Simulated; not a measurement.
# WSe2N2: the cost of one run

Computed with an electronic-structure code (DFT PBE+D3(BJ), scalar-relativistic, plane waves, PAW, unless a step's input says otherwise).

5 further runs of the same task are left out: 5 set aside as unsound or not needed.

**1. The system as given**

It takes space group P-6m2 (No. 187, hexagonal). Conventional cell: a = 3.286 Å, b = 3.286 Å, c = 22.169 Å, α = 90.00°, β = 90.00°, γ = 120.00°. W (site symmetry -6m2) has 6 Se at 2.54 Å as nearest neighbours. Around Se (site symmetry 3m) lie 3 W at 2.54 Å.

Coordinates:

```xyz
3
Lattice="3.2858 0.0000 0.0000 -1.6429 2.8455 0.0000 0.0000 0.0000 22.1687" Properties=species:S:1:pos:R:3 pbc="T T T"
W     0.0000    0.0000    5.6844
Se    0.0000    1.8970    7.3687
Se    0.0000    1.8970    4.0000
```

This is the clean substrate in the cell of the map, relaxed beforehand with the same method.

**3. Setting up the map**

Atoms count from 1 in the order of the input.

N2 is moved over the surface cell at a fixed height above a rigid substrate; the origin of the map has the adsorbate above Se2; the height is held at 3.10 Å.

First coordinate, position of N4 along the first surface vector, from above Se2: 6 values from 0.000 to 0.833, periodic. Second coordinate, position of N4 along the second surface vector, from above Se2: 6 values from 0.000 to 0.833, periodic.

Nothing else is relaxed. Points are written as (first, second).

The two vectors of the plane (Å): (3.286, 0.000, 0.000); (-1.643, 2.845, 0.000).

(The set-up runs are not shown.)

**4. The run at (0/6, 0/6) of the map's two axes**

File input.yaml:

```yaml
crystal:
  lattice:
    - [3.2857533546, 0.0, 0.0]
    - [-1.6428766773, 2.8455458757, 0.0]
    - [0.0, 0.0, 22.1687096]
  atoms:
    - { symbol: W, position: [0.0, 0.0, 0.256413427] }
    - { symbol: Se, position: [0.3333333333, 0.6666666667, 0.3323923554] }
    - { symbol: Se, position: [0.3333333333, 0.6666666667, 0.1804344985] }
    - { symbol: "N", position: [0.3333333333, 0.6666666667, 0.4722290918] }
    - { symbol: "N", position: [0.3333333333, 0.6666666667, 0.5218485789] }
basis:
  ecutwfc: 420
kpoints:
  mp_grid: { grid: [9, 9, 1] }
hamiltonian:
  xc: pbe
  pseudopotentials: { kind: paw, paw: { folder: soft_1 } }
  dispersion: d3bj
scf:
  occupations: { method: gaussian, width: 0.05 }
output:
  forces: true
  eigenvalues: true
efield:
  axis: 3
  dipole_correction: true
  ramp_width: 0.04
```

Started as:

```sh
dft run input.yaml --threads 1 --pin off --max-ram 3072MiB --backend cpu --events-out ev --progress --plain --runs-dir out
```

Q: Estimate wall time and peak memory on 1 thread of Intel Xeon 6975P-C (Granite Rapids), shared host.

About 5.3 s, with a peak of 0.48 GiB.
